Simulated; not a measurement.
# Fe3PO7 (Grattarolaite): the cost of one run

Method: DFT PBE, scalar-relativistic, plane waves, PAW.

## Step 1: The starting structure

Symmetry: R3m, No. 160, trigonal system. The conventional cell has a = 8.155 Å, b = 8.155 Å, c = 6.985 Å, α = 90.00°, β = 90.00°, γ = 120.00°. Around Fe (site symmetry m) lie 4 O at 1.92 to 1.95 Å. P (site symmetry 3m) is surrounded by 4 O at 1.54 to 1.58 Å. Around O (site symmetry 3m) lie 1 P at 1.58 Å. O (site symmetry m) has 3 Fe at 1.94 to 1.95 Å as nearest neighbours. O (site symmetry m) is surrounded by 1 P at 1.54 Å and 1 Fe at 1.92 Å.

Structure file:

```xyz
11
Lattice="4.0773 2.3540 2.3283 -4.0773 2.3540 2.3283 0.0000 -4.7080 2.3283" Properties=species:S:1:pos:R:3 pbc="T T T"
Fe    1.5991   -0.9233    2.8797
Fe    0.0000    1.8465    2.8797
Fe   -1.5991   -0.9233    2.8797
P     0.0000    0.0000    0.0046
O     0.0000    0.0000    1.5850
O    -1.5435    0.8912    3.5982
O     0.0000   -1.7823    3.5982
O     1.5435    0.8912    3.5982
O     2.8042   -1.6190    4.1963
O     0.0000    3.2380    4.1963
O    -2.8042   -1.6190    4.1963
```

An earlier run at PBE left this cell at 12.189 Å³/atom and 0.00 GPa (6×6×6 mesh).

## Step 2: Ferromagnetic, larger cell

File input.yaml:

```yaml
crystal:
  lattice:
    - [4.0772729289, -2.354014623, 4.6565353215]
    - [0.0, 4.7080292461, 4.6565353215]
    - [-4.0772729289, -2.354014623, 4.6565353215]
  atoms:
    - { symbol: Fe, position: [0.4676117463, 0.0754034506, 0.0754034506], spin: 5.0 }
    - { symbol: Fe, position: [0.0754034506, 0.4676117463, 0.0754034506], spin: 5.0 }
    - { symbol: Fe, position: [0.0754034506, 0.0754034506, 0.4676117463], spin: 5.0 }
    - { symbol: P, position: [0.0003262796, 0.0003262796, 0.0003262796] }
    - { symbol: O, position: [0.1134633771, 0.1134633771, 0.1134633771] }
    - { symbol: O, position: [0.0051931201, 0.38376223, 0.38376223] }
    - { symbol: O, position: [0.38376223, 0.0051931201, 0.38376223] }
    - { symbol: O, position: [0.38376223, 0.38376223, 0.0051931201] }
    - { symbol: O, position: [0.7589012399, 0.0711364379, 0.0711364379] }
    - { symbol: O, position: [0.0711364379, 0.7589012399, 0.0711364379] }
    - { symbol: O, position: [0.0711364379, 0.0711364379, 0.7589012399] }
    - { symbol: Fe, position: [0.9676117463, 0.5754034506, 0.5754034506], spin: 5.0 }
    - { symbol: Fe, position: [0.5754034506, 0.9676117463, 0.5754034506], spin: 5.0 }
    - { symbol: Fe, position: [0.5754034506, 0.5754034506, 0.9676117463], spin: 5.0 }
    - { symbol: P, position: [0.5003262796, 0.5003262796, 0.5003262796] }
    - { symbol: O, position: [0.6134633771, 0.6134633771, 0.6134633771] }
    - { symbol: O, position: [0.5051931201, 0.88376223, 0.88376223] }
    - { symbol: O, position: [0.88376223, 0.5051931201, 0.88376223] }
    - { symbol: O, position: [0.88376223, 0.88376223, 0.5051931201] }
    - { symbol: O, position: [1.2589012399, 0.5711364379, 0.5711364379] }
    - { symbol: O, position: [0.5711364379, 1.2589012399, 0.5711364379] }
    - { symbol: O, position: [0.5711364379, 0.5711364379, 1.2589012399] }
basis:
  ecutwfc: 420
  ecutrho_ratio: 4
kpoints:
  mp_grid: { grid: [4, 4, 4] }
hamiltonian:
  xc: pbe
scf:
  occupations: { method: gaussian, width: 0.05 }
  lower_state_search: "off"
output:
  forces: true
  stress: true
  eigenvalues: true
  populations: true
magnetization:
  spin_polarized: true
```

Command:

```
$ dft run input.yaml --threads 8 --pin off --max-ram 22528MiB --backend cpu --events-out ev --progress --plain --runs-dir out
```

What time and memory should one allow on 8 threads of Intel Xeon Platinum 8375C at 2.90GHz (Ice Lake), shared host?

About 25 s, with a peak of 1.9 GiB.
